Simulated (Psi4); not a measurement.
# GaNH4 (GaH2(NH2)): BP86/def2-TZVP (sweep point 8), part 2 of 2

Psi4 1.11. The steps go on from the part before.

**3. The doublet cation, same level**

Input file calc.py:

```python
import psi4

psi4.set_memory('1600 MB')
psi4.set_num_threads(1)
psi4.set_output_file('output.dat', False)

mol = psi4.geometry("""
1 2
Ga     0.424050     0.733460     0.007650
H      1.890040     0.754090     0.501460
H     -0.291350     2.018260    -0.474150
N     -0.478200    -0.825800    -0.001250
H     -1.435720    -0.951110    -0.308080
H     -0.108820    -1.728900     0.274370
symmetry c1
""")

psi4.set_options({
    'basis': 'def2-TZVP',
    'reference': 'uks',
    'puream': True,
    'scf_type': 'pk',
    'dft_radial_points': 99,
    'dft_spherical_points': 590,
    'maxiter': 150,
})

energy_value = psi4.energy("bp86", molecule=mol)
print('E =', round(energy_value, 9))
for k, v in sorted(psi4.core.scalar_variables().items()):
    print(f'{k:45s} {v:18.10f}')
```

Command:

```console
$ python calc.py
```

output.dat:

```text
Psi4 1.11 release

   => Loading Basis Set <=

    Name: DEF2-TZVP
    Role: ORBITAL
    Keyword: BASIS

         ---------------------------------------------------------
                                   SCF
                              UKS Reference
                        1 Threads,   1525 MiB Core
         ---------------------------------------------------------

  ==> Geometry <==

    Molecular point group: c1
    Full point group: C1

    Geometry (in Angstrom), charge = 1, multiplicity = 2:

       Center              X                  Y                   Z               Mass
    ------------   -----------------  -----------------  -----------------  -----------------
         GA           0.164319011264     0.284017742345     0.001861970818    68.925573500000
         H            1.630309011264     0.304647742345     0.495671970818     1.007825032230
         H           -0.551080988736     1.568817742345    -0.479938029182     1.007825032230
         N           -0.737930988736    -1.275242257655    -0.007038029182    14.003074004430
         H           -1.695450988736    -1.400552257655    -0.313868029182     1.007825032230
         H           -0.368550988736    -2.178342257655     0.268581970818     1.007825032230

  Running in c1 symmetry.

  Rotational constants: A =      3.34074  B =      0.34560  C =      0.31321 [cm^-1]
  Rotational constants: A = 100152.93031  B =  10360.90765  C =   9389.66401 [MHz]
  Nuclear repulsion =  108.906552615978484

  Charge       = 1
  Multiplicity = 2
  Electrons    = 41
  Nalpha       = 21
  Nbeta        = 20

  ==> Algorithm <==

  SCF Algorithm Type is PK.
  DIIS enabled.
  MOM disabled.
  Fractional occupation disabled.
  Guess Type is SAD.
  Energy threshold   = 1.00e-06
  Density threshold  = 1.00e-06
  Integral threshold = 1.00e-12

  ==> Primary Basis <==

  Basis Set: DEF2-TZVP
    Blend: DEF2-TZVP
    Number of shells: 43
    Number of basis functions: 103
    Number of Cartesian functions: 115
    Spherical Harmonics?: true
    Max angular momentum: 3

  ==> DFT Potential <==

   => LibXC <=

    Version 7.1.2

   => Composite Functional: BP86 <=

    BP86 GGA Exchange-Correlation Functional

    Deriv               =              1
    GGA                 =           TRUE
    Meta                =          FALSE

    Exchange Hybrid     =          FALSE
    MP2 Hybrid          =          FALSE

   => Exchange Functionals <=

    1.0000     XC_GGA_X_B88

   => Correlation Functionals <=

    1.0000     XC_GGA_C_P86

   => LibXC Density Thresholds  <==

    XC_GGA_C_P86:  1.00E-15
    XC_GGA_X_B88:  1.00E-15

   => Molecular Quadrature <=

    Radial Scheme          =       TREUTLER
    Pruning Scheme         =           NONE
    Nuclear Scheme         =       TREUTLER

    Blocking Scheme        =         OCTREE
    BS radius alpha        =              1
    Pruning alpha          =              1
    Radial Points          =             99
    Spherical Points       =            590
    Total Points           =         335143
    Total Blocks           =           2429
    Max Points             =            256
    Max Functions          =            102
    Weights Tolerance      =       1.00E-15

  ==> Integral Setup <==

  Using in-core PK algorithm.
   Calculation information:
      Number of atoms:                   6
      Number of AO shells:              43
      Number of primitives:             82
      Number of atomic orbitals:       115
      Number of basis functions:       103

      Integral cutoff                 1.00e-12
      Number of threads:                 1

  Performing in-core PK
  Using 28692092 doubles for integral storage.
  We computed 426079 shell quartets total.
  Whereas there are 447931 unique shell quartets.

  ==> DiskJK: Disk-Based J/K Matrices <==

    J tasked:                  Yes
    K tasked:                   No
    wK tasked:                  No
    Memory [MiB]:              858
    Schwarz Cutoff:          1E-12

  Cached 33.3% of DFT collocation blocks in 0.270 [GiB].

  Minimum eigenvalue in the overlap matrix is 4.3880602058E-03.
  Reciprocal condition number of the overlap matrix is 7.1709634687E-04.
    Using symmetric orthogonalization.

  ==> Pre-Iterations <==

  SCF Guess: Superposition of Atomic Densities via on-the-fly atomic UHF (no occupation information).

   -------------------------
    Irrep   Nso     Nmo
   -------------------------
     A        103     103
   -------------------------
    Total     103     103
   -------------------------

  ==> Iterations <==

                        Total Energy        Delta E     RMS |[F,P]|

   @UKS iter SAD: -1979.14527641062341   -1.97915e+03   0.00000e+00
   @UKS iter   1: -1979.80296391710749   -6.57688e-01   3.30645e-02 DIIS/ADIIS
   @UKS iter   2: -1927.64115413841819    5.21618e+01   1.01722e-01 ADIIS
   @UKS iter   3: -1978.72381480741115   -5.10827e+01   4.64995e-02 DIIS/ADIIS
   @UKS iter   4: -1981.78217841122455   -3.05836e+00   4.22943e-03 DIIS/ADIIS
   @UKS iter   5: -1981.01566120811572    7.66517e-01   1.12312e-02 DIIS/ADIIS
   @UKS iter   6: -1981.86203808724122   -8.46377e-01   3.15857e-03 DIIS/ADIIS
   @UKS iter   7: -1981.91606337409280   -5.40253e-02   1.71629e-03 DIIS/ADIIS
   @UKS iter   8: -1981.93026334190222   -1.42000e-02   8.67081e-04 DIIS/ADIIS
   @UKS iter   9: -1981.79856468827234    1.31699e-01   3.98230e-03 DIIS/ADIIS
[... 74 lines of further cycles ...]
   @UKS iter  84: -1981.93613524645480    3.41702e-03   7.41098e-04 DIIS/ADIIS
   @UKS iter  85: -1981.93498125650035    1.15399e-03   8.24069e-04 DIIS/ADIIS
   @UKS iter  86: -1981.93500000098015   -1.87445e-05   8.22791e-04 DIIS/ADIIS
   @UKS iter  87: -1981.93400983505308    9.90166e-04   8.86493e-04 DIIS/ADIIS
   @UKS iter  88: -1981.94095528666276   -6.94545e-03   8.84679e-05 DIIS
   @UKS iter  89: -1981.94100853174382   -5.32451e-05   4.34024e-05 DIIS
   @UKS iter  90: -1981.94102530524469   -1.67735e-05   5.17234e-06 DIIS
   @UKS iter  91: -1981.94102541838947   -1.13145e-07   4.59772e-06 DIIS
   @UKS iter  92: -1981.94102549403192   -7.56424e-08   3.50434e-06 DIIS
   @UKS iter  93: -1981.94102558611917   -9.20872e-08   8.84792e-07 DIIS
  Energy and wave function converged.

  ==> Post-Iterations <==

   Electrons on quadrature grid:
      Nalpha   =   21.0000000848 ; deviation = 8.485e-08
      Nbeta    =   20.0000000740 ; deviation = 7.401e-08
      Ntotal   =   41.0000001589 ; deviation = 1.589e-07

   @Spin Contamination Metric:   5.368151767E-03
   @S^2 Expected:                7.500000000E-01
   @S^2 Observed:                7.553681518E-01
   @S   Expected:                5.000000000E-01
   @S   Observed:                5.000000000E-01

    Orbital Energies [Eh]
    ---------------------

    Alpha Occupied:

       1A   -371.302551     2A    -45.602448     3A    -40.446410
       4A    -40.441937     5A    -40.441894     6A    -14.311486
       7A     -5.519640     8A     -3.852941     9A     -3.842487
      10A     -3.841115    11A     -1.080882    12A     -0.986909
      13A     -0.984595    14A     -0.982218    15A     -0.981143
      16A     -0.974603    17A     -0.720210    18A     -0.701372
      19A     -0.574192    20A     -0.558990    21A     -0.507243

    Alpha Virtual:

      22A     -0.285120    23A     -0.231509    24A     -0.178655
      25A     -0.138820    26A     -0.119380    27A     -0.116228
      28A     -0.052184    29A     -0.047623    30A     -0.002787
      31A      0.007042    32A      0.010661    33A      0.024865
      34A      0.043716    35A      0.130849    36A      0.139884
      37A      0.140880    38A      0.162796    39A      0.188190
      40A      0.197577    41A      0.244551    42A      0.251543
      43A      0.306655    44A      0.327191    45A      0.481471
      46A      0.510713    47A      0.530768    48A      0.597647
      49A      0.628759    50A      0.678148    51A      0.684191
      52A      0.689889    53A      0.744909    54A      0.753578
      55A      0.773953    56A      0.826450    57A      0.939369
      58A      1.013584    59A      1.084638    60A      1.131025
      61A      1.141537    62A      1.405756    63A      1.427307
      64A      1.529268    65A      1.531404    66A      1.541561
      67A      1.604995    68A      1.689755    69A      1.698274
      70A      1.789520    71A      1.837870    72A      1.886043
      73A      1.914466    74A      1.963518    75A      2.009254
      76A      2.047475    77A      2.056668    78A      2.075234
      79A      2.159810    80A      2.214705    81A      2.296674
      82A      2.302258    83A      2.547538    84A      2.570713
      85A      2.778835    86A      2.829578    87A      2.886624
      88A      3.162541    89A      3.541697    90A      3.571928
      91A      3.801974    92A      3.832751    93A      3.852901
      94A      4.019145    95A      4.157006    96A      4.303020
      97A      4.351679    98A      4.567699    99A      4.652427
     100A      4.933337   101A      5.123196   102A      5.253072
     103A     31.083430

    Beta Occupied:

       1A   -371.302433     2A    -45.602121     3A    -40.446153
       4A    -40.441618     5A    -40.441514     6A    -14.299341
       7A     -5.519089     8A     -3.852506     9A     -3.841985
      10A     -3.840394    11A     -1.055767    12A     -0.985698
      13A     -0.983673    14A     -0.981349    15A     -0.980028
      16A     -0.971024    17A     -0.710985    18A     -0.691687
      19A     -0.561982    20A     -0.492306

    Beta Virtual:

      21A     -0.490336    22A     -0.276108    23A     -0.220747
      24A     -0.172505    25A     -0.134491    26A     -0.115417
      27A     -0.111002    28A     -0.047190    29A     -0.041214
      30A      0.001976    31A      0.018769    32A      0.020460
      33A      0.028037    34A      0.048055    35A      0.134859
      36A      0.146705    37A      0.164919    38A      0.168108
      39A      0.199638    40A      0.201432    41A      0.252833
      42A      0.258678    43A      0.315152    44A      0.339085
      45A      0.499274    46A      0.524407    47A      0.537262
      48A      0.605858    49A      0.634133    50A      0.682432
      51A      0.689133    52A      0.697742    53A      0.757751
      54A      0.763708    55A      0.784509    56A      0.836122
      57A      0.944460    58A      1.027581    59A      1.089085
      60A      1.153196    61A      1.162897    62A      1.405645
      63A      1.444898    64A      1.546721    65A      1.547452
      66A      1.554094    67A      1.624745    68A      1.703762
      69A      1.714321    70A      1.840212    71A      1.847144
      72A      1.890389    73A      1.928481    74A      1.967096
      75A      2.024627    76A      2.057021    77A      2.068944
      78A      2.087425    79A      2.173691    80A      2.223924
      81A      2.303175    82A      2.313648    83A      2.562886
      84A      2.577363    85A      2.800160    86A      2.831822
      87A      2.915259    88A      3.166963    89A      3.545902
      90A      3.607208    91A      3.842190    92A      3.889923
      93A      3.891975    94A      4.027959    95A      4.213321
      96A      4.363863    97A      4.410177    98A      4.587854
      99A      4.661106   100A      4.957293   101A      5.127895
     102A      5.261923   103A     31.100665

    Final Occupation by Irrep:
              A
    DOCC [    20 ]
    SOCC [     1 ]
    NA   [    21 ]
    NB   [    20 ]

  @UKS Final Energy: -1981.94102558611917

   => Energetics <=

    Nuclear Repulsion Energy =            108.9065526159784838
    One-Electron Energy =               -2966.3986118032057675
    Two-Electron Energy =                 958.9741324824726689
    DFT Exchange-Correlation Energy =     -83.4230988813645240
    Empirical Dispersion Energy =           0.0000000000000000
    VV10 Nonlocal Energy =                  0.0000000000000000
    Total Energy =                      -1981.9410255861191672

  UHF NO Occupations:
  HONO-2 :   19  A 1.9996330
  HONO-1 :   20  A 1.9980915
  HONO-0 :   21  A 1.0000000
  LUNO+0 :   22  A 0.0019085
  LUNO+1 :   23  A 0.0003670
  LUNO+2 :   24  A 0.0002153
  LUNO+3 :   25  A 0.0001079

Computation Completed

Properties will be evaluated at   0.000000,   0.000000,   0.000000 [a0]

Properties computed using the SCF density matrix

 Multipole Moments:

 ------------------------------------------------------------------------------------
     Multipole            Electronic (a.u.)      Nuclear  (a.u.)        Total (a.u.)
 ------------------------------------------------------------------------------------

 L = 1.  Multiply by 2.5417464519 to convert [e a0] to [Debye]
 Dipole X            :          1.3230567           -1.9963096           -0.6732529
 Dipole Y            :          2.2908843           -3.4536159           -1.1627316
 Dipole Z            :          0.0177527           -0.0398680           -0.0221153
 Magnitude           :                                                    1.3437646

 ------------------------------------------------------------------------------------

	total time  =         86 seconds =       1.43 minutes
```

On the terminal:

```text
E = -1981.941025586
CURRENT ENERGY                                  -1981.9410255861
CURRENT REFERENCE ENERGY                        -1981.9410255861
DD SOLVATION ENERGY                                 0.0000000000
DFT FUNCTIONAL TOTAL ENERGY                     -1981.9410255861
DFT TOTAL ENERGY                                -1981.9410255861
DFT VV10 ENERGY                                     0.0000000000
DFT XC ENERGY                                     -83.4230988814
GRID ELECTRONS ALPHA                               21.0000000848
GRID ELECTRONS BETA                                20.0000000740
GRID ELECTRONS TOTAL                               41.0000001589
NUCLEAR REPULSION ENERGY                          108.9065526160
ONE-ELECTRON ENERGY                             -2966.3986118032
PCM POLARIZATION ENERGY                             0.0000000000
PE ENERGY                                           0.0000000000
SCF ITERATION ENERGY                            -1981.9410255861
SCF ITERATIONS                                     93.0000000000
SCF TOTAL ENERGY                                -1981.9410255861
TWO-ELECTRON ENERGY                               958.9741324825
XC GRID RADIAL POINTS                              99.0000000000
XC GRID SPHERICAL POINTS                          590.0000000000
XC GRID TOTAL POINTS                           335143.0000000000
```

It took 88 s on 1 thread of Intel Xeon 6975P-C (Granite Rapids), shared host; peak memory 0.76 GiB.

**4. Summary of results**

The summary covers parts 1 to 2.

Level: BP86/def2-TZVP (sweep point 8).

| quantity | value |
| --- | --- |
| singlet GaNH4: total energy | -1982.30521 Eh |
| singlet GaNH4: dipole moment | 1.34 D |
| singlet GaNH4: HOMO energy | -6.26 eV |
| singlet GaNH4: LUMO energy | -1.55 eV |
| singlet GaNH4: HOMO–LUMO gap | 4.71 eV |
| doublet cation: total energy | -1981.94103 Eh |
| doublet cation: HOMO energy (highest over α and β) | -13.40 eV |
| doublet cation: LUMO energy (lowest over α and β) | -13.34 eV |
| doublet cation: ⟨S²⟩ | 0.755 |
| vertical ionisation energy (to the doublet cation) | 9.910 eV |

Removing an electron at fixed nuclei costs 9.91 eV (229 kcal/mol). The negative HOMO energy of the first species, 6.26 eV, lies 3.65 eV below that difference.
